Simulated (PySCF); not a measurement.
**[Ho(H2O)2]3+: how settings move a single point**

Aim: repeat the single point on relaxed [Ho(H2O)2]3+ with altered settings, some of them bad on purpose. The structure is generated, not taken from experiment.

Method: PBE0, Ho lcecp-1-SVP with ECP56, O def2-SVP, H def2-SVP; scalar-relativistic core potentials, no spin–orbit coupling; program: PySCF 2.14.0.

2 further runs of the same task are left out: 2 for a known fault of the program.

### Step 1. The system as given

7 atoms, charge 3, spin multiplicity 1.

Bond lengths: Ho1–O2 2.193 Å, Ho1–O5 2.198 Å, O2–H3 0.994 Å, O2–H4 0.995 Å, O5–H6 0.995 Å, O5–H7 0.995 Å. Angles: O2–Ho1–O5 107.8°, Ho1–O2–H3 128.8°, Ho1–O2–H4 128.4°, H3–O2–H4 102.8°, Ho1–O5–H6 128.8°, Ho1–O5–H7 128.5°, H6–O5–H7 102.7°.

Coordinates:

```
atom    x (Å)    y (Å)    z (Å)
 Ho1  -0.8711  -0.7204  -0.0238
  O2   0.1168   0.0493   1.7762
  H3   0.8884   0.6723   1.8452
  H4  -0.0999  -0.1396   2.7291
  O5   0.1779   0.1031  -1.7709
  H6   0.9520  -0.2756  -2.2684
  H7  -0.0315   0.9272  -2.2874
```

Formal oxidation states: Ho +3. Each metal's 10 4f electrons lie in its core potential, so multiplicities, spins and levels count the valence alone. An earlier session relaxed this geometry at PBE0, Ho lcecp-1-SVP with ECP56, O def2-SVP, H def2-SVP (singlet, point group C1).

The sound run used a (50, 194) grid (finer on f atoms), a threshold of 1e-8 and at most 55 cycles, and ended at -189.024910 Eh.

### Step 2. Try 1

The input, run.py (the lines that set the calculation):

```python
mol = gto.M(atom='''
Ho    -0.87115    -0.72040    -0.02384
O      0.11679     0.04929     1.77621
H      0.88841     0.67225     1.84521
H     -0.09990    -0.13955     2.72909
O      0.17789     0.10305    -1.77086
H      0.95198    -0.27555    -2.26841
H     -0.03148     0.92718    -2.28740''',
    basis={'Ho': 'lcecp-1-SVP', 'O': 'def2-SVP', 'H': 'def2-SVP'},
    ecp={'Ho': 'lcecp-1-SVP'},
    charge=3, spin=0)
mf = dft.RKS(mol, xc='PBE0')
mf.grids.atom_grid = (99, 590)  # f atoms: unpruned, at least (60, 302)
mf = mf.density_fit()  # fitting sets: Ho AutoAux, O def2-universal-JKFIT, H def2-universal-JKFIT
mf.conv_tol = 1e-08; mf.max_cycle = 55
mf.kernel(dm0)  # dm0: free metal ions and neutral atoms
```

Started as:

```console
$ OMP_NUM_THREADS=2 python run.py
```

What it wrote:

```text
init E= -179.679757453374
  HOMO = -1.57219242691721  LUMO = -0.763807544505038  gap/eV = 21.99727
cycle= 1 E= -187.053228763212  delta_E= -7.37  |g|= 3.21  |ddm|= 2.99
  HOMO = -0.701786599300696  LUMO = -0.687358361937948  gap/eV = 0.39261
cycle= 2 E= -177.082678857925  delta_E= 9.97  |g|= 5.81  |ddm|= 6.83
  HOMO = -1.04853812119306  LUMO = -0.594092607026123  gap/eV = 12.36609
cycle= 3 E= -188.883199900774  delta_E= -11.8  |g|= 0.654  |ddm|= 6.41
  HOMO = -0.994231633630552  LUMO = -0.721787096228386  gap/eV = 7.41359
cycle= 4 E= -189.019391783368  delta_E= -0.136  |g|= 0.169  |ddm|= 1.13
  HOMO = -0.979245449575931  LUMO = -0.69090991501232  gap/eV = 7.84601
cycle= 5 E= -189.024604760773  delta_E= -0.00521  |g|= 0.0391  |ddm|= 0.152
  HOMO = -0.980586760315403  LUMO = -0.688896605482285  gap/eV = 7.93729
cycle= 6 E= -189.024704752175  delta_E= -0.0001  |g|= 0.0321  |ddm|= 0.0422
  HOMO = -0.984666751383032  LUMO = -0.688824152243738  gap/eV = 8.05029
cycle= 7 E= -189.024893961985  delta_E= -0.000189  |g|= 0.00251  |ddm|= 0.0196
  HOMO = -0.985085392385414  LUMO = -0.688941935575905  gap/eV = 8.05847
cycle= 8 E= -189.02489515648  delta_E= -1.19e-06  |g|= 0.00072  |ddm|= 0.00191
  HOMO = -0.985123459441221  LUMO = -0.68888727274636  gap/eV = 8.06100
cycle= 9 E= -189.024895257327  delta_E= -1.01e-07  |g|= 0.000224  |ddm|= 0.000438
  HOMO = -0.985144307858547  LUMO = -0.688874395320158  gap/eV = 8.06191
cycle= 10 E= -189.024895267861  delta_E= -1.05e-08  |g|= 3.44e-05  |ddm|= 0.000163
  HOMO = -0.985148184126544  LUMO = -0.688872927675133  gap/eV = 8.06206
cycle= 11 E= -189.024895268106  delta_E= -2.44e-10  |g|= 1.99e-06  |ddm|= 2.52e-05
  HOMO = -0.985148117917968  LUMO = -0.688873294033553  gap/eV = 8.06205
Extra cycle  E= -189.024895268105  delta_E= 1.14e-13  |g|= 1.04e-06  |ddm|= 2.73e-06
converged SCF energy = -189.024895268105
```

Wall time 6.3 s (2 threads of Arm Neoverse V2, shared host).

Changed: the integration grid, to (99, 590). It converges in 11 cycles, at the sound run's energy within 0.001 eV, with a largest force component of 0.01 eV/Å. The result survives the change.

### Step 3. Try 2

Edit run.py (the lines that set the calculation) of step 2 so:

```diff
@@ -12,5 +12,5 @@
 mf = dft.RKS(mol, xc='PBE0')
-mf.grids.atom_grid = (99, 590)  # f atoms: unpruned, at least (60, 302)
+mf.grids.atom_grid = (50, 194)  # f atoms: unpruned, at least (60, 302)
 mf = mf.density_fit()  # fitting sets: Ho AutoAux, O def2-universal-JKFIT, H def2-universal-JKFIT
-mf.conv_tol = 1e-08; mf.max_cycle = 55
-mf.kernel(dm0)  # dm0: free metal ions and neutral atoms
+mf.conv_tol = 1e-08; mf.max_cycle = 63
+mf.kernel(dm0)  # dm0: core Hamiltonian
```

Started as:

```console
$ OMP_NUM_THREADS=2 python run.py
```

What it wrote:

```text
init E= -174.046101202633
  HOMO = -0.540934760561207  LUMO = -0.498392649658697  gap/eV = 1.15763
cycle= 1 E= -159.533024505778  delta_E= 14.5  |g|= 6.63  |ddm|= 10.6
  HOMO = -1.96547812667498  LUMO = -1.65023335384917  gap/eV = 8.57825
cycle= 2 E= -145.209165707731  delta_E= 14.3  |g|= 7.17  |ddm|= 13.1
  HOMO = -1.48320351548759  LUMO = -1.11639916331427  gap/eV = 9.98125
cycle= 3 E= -187.83664638442  delta_E= -42.6  |g|= 2.35  |ddm|= 10.4
  HOMO = -1.01697758340524  LUMO = -0.582962773537606  gap/eV = 11.81014
cycle= 4 E= -188.920681896147  delta_E= -1.08  |g|= 0.618  |ddm|= 2.18
  HOMO = -1.01655609936044  LUMO = -0.668437722968277  gap/eV = 9.47278
cycle= 5 E= -189.004060818869  delta_E= -0.0834  |g|= 0.295  |ddm|= 0.652
  HOMO = -0.993715385068208  LUMO = -0.677647540943065  gap/eV = 8.60064
cycle= 6 E= -189.021588304477  delta_E= -0.0175  |g|= 0.106  |ddm|= 0.189
  HOMO = -0.982313250143189  LUMO = -0.690526946482846  gap/eV = 7.93991
cycle= 7 E= -189.02437851267  delta_E= -0.00279  |g|= 0.0534  |ddm|= 0.135
  HOMO = -0.983920544125939  LUMO = -0.689781374962919  gap/eV = 8.00393
cycle= 8 E= -189.024813373039  delta_E= -0.000435  |g|= 0.0226  |ddm|= 0.0418
  HOMO = -0.985186967645228  LUMO = -0.688724071297935  gap/eV = 8.06717
cycle= 9 E= -189.024909268215  delta_E= -9.59e-05  |g|= 0.0011  |ddm|= 0.0143
  HOMO = -0.985151900646838  LUMO = -0.688899665508754  gap/eV = 8.06143
cycle= 10 E= -189.024909591061  delta_E= -3.23e-07  |g|= 0.000154  |ddm|= 0.00152
  HOMO = -0.985148741983299  LUMO = -0.688879411788264  gap/eV = 8.06190
cycle= 11 E= -189.024909596724  delta_E= -5.66e-09  |g|= 4.6e-05  |ddm|= 0.000166
  HOMO = -0.98516123065392  LUMO = -0.688869300802225  gap/eV = 8.06251
Extra cycle  E= -189.024909596527  delta_E= 1.96e-10  |g|= 5.96e-05  |ddm|= 8.94e-05
converged SCF energy = -189.024909596527
```

It took 2.5 s on 2 threads of Arm Neoverse V2, shared host.

Changed: the starting guess (bare core Hamiltonian); the cycle limit is 63. It converges in 11 cycles, at the sound run's energy within 0.001 eV, with a largest force component of 0.01 eV/Å. The result survives the change.

### Step 4. Try 3

The input, run.py (the lines that set the calculation):

```python
mol = gto.M(atom='''
Ho    -0.81888    -0.67718    -0.02241
O      0.10978     0.04633     1.66964
H      0.83511     0.63192     1.73450
H     -0.09391    -0.13118     2.56534
O      0.16721     0.09687    -1.66461
H      0.89486    -0.25901    -2.13231
H     -0.02959     0.87155    -2.15016''',
    basis={'Ho': 'lcecp-1-SVP', 'O': 'def2-SVP', 'H': 'def2-SVP'},
    ecp={'Ho': 'lcecp-1-SVP'},
    charge=3, spin=0)
mf = dft.RKS(mol, xc='PBE0')
mf.grids.atom_grid = (50, 194)  # f atoms: unpruned, at least (60, 302)
mf = mf.density_fit()  # fitting sets: Ho AutoAux, O def2-universal-JKFIT, H def2-universal-JKFIT
mf.conv_tol = 1e-08; mf.max_cycle = 55
mf.kernel(dm0)  # dm0: free metal ions and neutral atoms
```

Started as:

```console
$ OMP_NUM_THREADS=2 python run.py
```

What it wrote:

```text
init E= -179.794435854653
  HOMO = -1.62124580746233  LUMO = -0.784861619980468  gap/eV = 22.75917
cycle= 1 E= -187.131420348591  delta_E= -7.34  |g|= 3.18  |ddm|=  3.1
  HOMO = -0.701114283157681  LUMO = -0.688055509826713  gap/eV = 0.35535
cycle= 2 E= -179.39235119652  delta_E= 7.74  |g|= 5.43  |ddm|= 6.39
  HOMO = -1.09330292838094  LUMO = -0.600267750574453  gap/eV = 13.41617
cycle= 3 E= -188.865166926067  delta_E= -9.47  |g|= 0.67  |ddm|= 5.91
  HOMO = -1.03686326875997  LUMO = -0.716040350998321  gap/eV = 8.73004
cycle= 4 E= -188.995234701118  delta_E= -0.13  |g|= 0.173  |ddm|= 1.06
  HOMO = -1.02162498405453  LUMO = -0.690200433792004  gap/eV = 9.01852
cycle= 5 E= -189.000154083922  delta_E= -0.00492  |g|= 0.0568  |ddm|= 0.15
  HOMO = -1.02459733000003  LUMO = -0.688514385779945  gap/eV = 9.14528
cycle= 6 E= -189.000589335714  delta_E= -0.000435  |g|= 0.0297  |ddm|= 0.051
  HOMO = -1.02869870683501  LUMO = -0.688481569439649  gap/eV = 9.25778
cycle= 7 E= -189.000748853104  delta_E= -0.00016  |g|= 0.00159  |ddm|= 0.0181
  HOMO = -1.02892974504357  LUMO = -0.688609010004219  gap/eV = 9.26060
cycle= 8 E= -189.000749345331  delta_E= -4.92e-07  |g|= 0.000468  |ddm|= 0.00155
  HOMO = -1.02894687947559  LUMO = -0.688571642648475  gap/eV = 9.26208
cycle= 9 E= -189.00074938749  delta_E= -4.22e-08  |g|= 0.000141  |ddm|= 0.000325
  HOMO = -1.02895736246082  LUMO = -0.68856412091093  gap/eV = 9.26257
cycle= 10 E= -189.000749391543  delta_E= -4.05e-09  |g|= 3.49e-05  |ddm|= 0.000109
  HOMO = -1.02896715857249  LUMO = -0.688560647537397  gap/eV = 9.26293
Extra cycle  E= -189.000749391339  delta_E= 2.04e-10  |g|= 4.93e-05  |ddm|= 5.58e-05
converged SCF energy = -189.000749391339
```

It took 2.5 s on 2 threads of Arm Neoverse V2, shared host.

Changed: the scale of all coordinates (0.94). It converges in 10 cycles, +0.657 eV from the sound run, with a largest force component of 3.21 eV/Å. The setting is unsound, so these numbers aren't the compound's.

### Step 5. Try 4

The input, run.py (the lines that set the calculation):

```python
mol = gto.M(atom='''
Ho    -0.87115    -0.72040    -0.02384
O      0.11679     0.04929     1.77621
H      0.88841     0.67225     1.84521
H     -0.09990    -0.13955     2.72909
O      0.17789     0.10305    -1.77086
H      0.95198    -0.27555    -2.26841
H     -0.03148     0.92718    -2.28740''',
    basis={'Ho': 'lcecp-1-SVP', 'O': 'def2-SVP', 'H': 'def2-SVP'},
    ecp={'Ho': 'lcecp-1-SVP'},
    charge=3, spin=0)
mf = dft.RKS(mol, xc='PBE0')
mf.grids.atom_grid = (50, 194)  # f atoms: unpruned, at least (60, 302)
mf = mf.density_fit()  # fitting sets: Ho AutoAux, O def2-universal-JKFIT, H def2-universal-JKFIT
mf.conv_tol = 1e-08; mf.max_cycle = 55
mf.kernel(dm0)  # dm0: smeared density
```

Started as:

```console
$ OMP_NUM_THREADS=2 python run.py
```

What it wrote:

```text
init E= -189.014151241007
  HOMO = -0.986568146535  LUMO = -0.687380534578806  gap/eV = 8.14131
cycle= 1 E= -189.024824736137  delta_E= -0.0107  |g|= 0.0178  |ddm|= 0.0258
  HOMO = -0.981676498775345  LUMO = -0.690503149989943  gap/eV = 7.92323
cycle= 2 E= -189.024754208377  delta_E= 7.05e-05  |g|= 0.0281  |ddm|= 0.0384
  HOMO = -0.98509758311344  LUMO = -0.689442181835589  gap/eV = 8.04519
cycle= 3 E= -189.024908900626  delta_E= -0.000155  |g|= 0.00147  |ddm|= 0.0179
  HOMO = -0.985104919762778  LUMO = -0.688892209009977  gap/eV = 8.06036
cycle= 4 E= -189.024909586202  delta_E= -6.86e-07  |g|= 0.000248  |ddm|= 0.00228
  HOMO = -0.985157769747218  LUMO = -0.688874551141134  gap/eV = 8.06228
cycle= 5 E= -189.024909596371  delta_E= -1.02e-08  |g|= 6.8e-05  |ddm|= 0.000157
  HOMO = -0.985148841678991  LUMO = -0.688873471661747  gap/eV = 8.06206
cycle= 6 E= -189.024909597026  delta_E= -6.55e-10  |g|= 3.41e-05  |ddm|= 5.89e-05
  HOMO = -0.985160162060833  LUMO = -0.68887246022175  gap/eV = 8.06240
Extra cycle  E= -189.024909596752  delta_E= 2.74e-10  |g|= 5.15e-05  |ddm|= 5.01e-05
converged SCF energy = -189.024909596752
```

Wall time 2.1 s (2 threads of Arm Neoverse V2, shared host).

Changed: the starting guess (smeared density). It converges in 6 cycles, at the sound run's energy within 0.001 eV, with a largest force component of 0.01 eV/Å. The result survives the change.

### Step 6. Try 5

Edit run.py (the lines that set the calculation) of step 5 so:

```diff
@@ -12,5 +12,5 @@
 mf = dft.RKS(mol, xc='PBE0')
-mf.grids.atom_grid = (50, 194)  # f atoms: unpruned, at least (60, 302)
+mf.grids.atom_grid = (15, 26)  # f atoms: unpruned
 mf = mf.density_fit()  # fitting sets: Ho AutoAux, O def2-universal-JKFIT, H def2-universal-JKFIT
 mf.conv_tol = 1e-08; mf.max_cycle = 55
-mf.kernel(dm0)  # dm0: smeared density
+mf.kernel(dm0)  # dm0: free metal ions and neutral atoms
```

Started as:

```console
$ OMP_NUM_THREADS=2 python run.py
```

What it wrote:

```text
init E= -179.655133384062
  HOMO = -1.57062120044108  LUMO = -0.764363991418486  gap/eV = 21.93938
cycle= 1 E= -187.042269162773  delta_E= -7.39  |g|=  3.2  |ddm|= 2.97
  HOMO = -0.702413559332145  LUMO = -0.686347108983782  gap/eV = 0.43719
cycle= 2 E= -177.188443493976  delta_E= 9.85  |g|= 5.78  |ddm|= 6.79
  HOMO = -1.0525434801404  LUMO = -0.593640029273242  gap/eV = 12.48740
cycle= 3 E= -188.85471905262  delta_E= -11.7  |g|= 0.652  |ddm|= 6.37
  HOMO = -0.996733481881493  LUMO = -0.720686044508918  gap/eV = 7.51163
cycle= 4 E= -188.98970190269  delta_E= -0.135  |g|= 0.17  |ddm|= 1.12
  HOMO = -0.98398215186236  LUMO = -0.690132146899956  gap/eV = 7.99607
cycle= 5 E= -188.99493728977  delta_E= -0.00524  |g|= 0.0415  |ddm|= 0.152
  HOMO = -0.983183873825675  LUMO = -0.688018369732924  gap/eV = 8.03186
cycle= 6 E= -188.995064722986  delta_E= -0.000127  |g|= 0.0329  |ddm|= 0.0441
  HOMO = -0.988257942598695  LUMO = -0.687914852545188  gap/eV = 8.17275
cycle= 7 E= -188.995263405932  delta_E= -0.000199  |g|= 0.00255  |ddm|= 0.02
  HOMO = -0.988444580622804  LUMO = -0.688029278485645  gap/eV = 8.17472
cycle= 8 E= -188.995264644562  delta_E= -1.24e-06  |g|= 0.000762  |ddm|= 0.00194
  HOMO = -0.988495211248328  LUMO = -0.6879737780924  gap/eV = 8.17760
cycle= 9 E= -188.995264757791  delta_E= -1.13e-07  |g|= 0.000233  |ddm|= 0.000462
  HOMO = -0.988521716207511  LUMO = -0.687961298516253  gap/eV = 8.17867
cycle= 10 E= -188.995264769149  delta_E= -1.14e-08  |g|= 3.71e-05  |ddm|= 0.000169
  HOMO = -0.988526219347359  LUMO = -0.687959560924701  gap/eV = 8.17884
cycle= 11 E= -188.995264769434  delta_E= -2.85e-10  |g|= 2.13e-06  |ddm|= 2.76e-05
  HOMO = -0.988526329651855  LUMO = -0.687959939846126  gap/eV = 8.17883
Extra cycle  E= -188.995264769435  delta_E= -1.65e-12  |g|= 1.01e-06  |ddm|= 2.9e-06
converged SCF energy = -188.995264769435
```

Run time: 1.4 s. Hardware: 2 threads of Arm Neoverse V2, shared host.

Changed: the integration grid, to (15, 26). It converges in 11 cycles, +0.807 eV from the sound run, with a largest force component of 2.16 eV/Å. The setting is unsound, so these numbers aren't the compound's.

### Step 7. Results

| run | changed | ending | energy change (eV) | cycles | time | usable |
| --- | --- | --- | --- | --- | --- | --- |
| 1 | the integration grid | converged | 0.000 | 11 | 6.3 s | yes |
| 2 | the starting guess | converged | 0.000 | 11 | 2.5 s | yes |
| 3 | the scale of all coordinates | converged | +0.657 | 10 | 2.5 s | no |
| 4 | the starting guess | converged | 0.000 | 6 | 2.1 s | yes |
| 5 | the integration grid | converged | +0.807 | 11 | 1.4 s | no |

3 of 5 altered runs give a usable result. 2 ended normally with numbers unfit to quote.
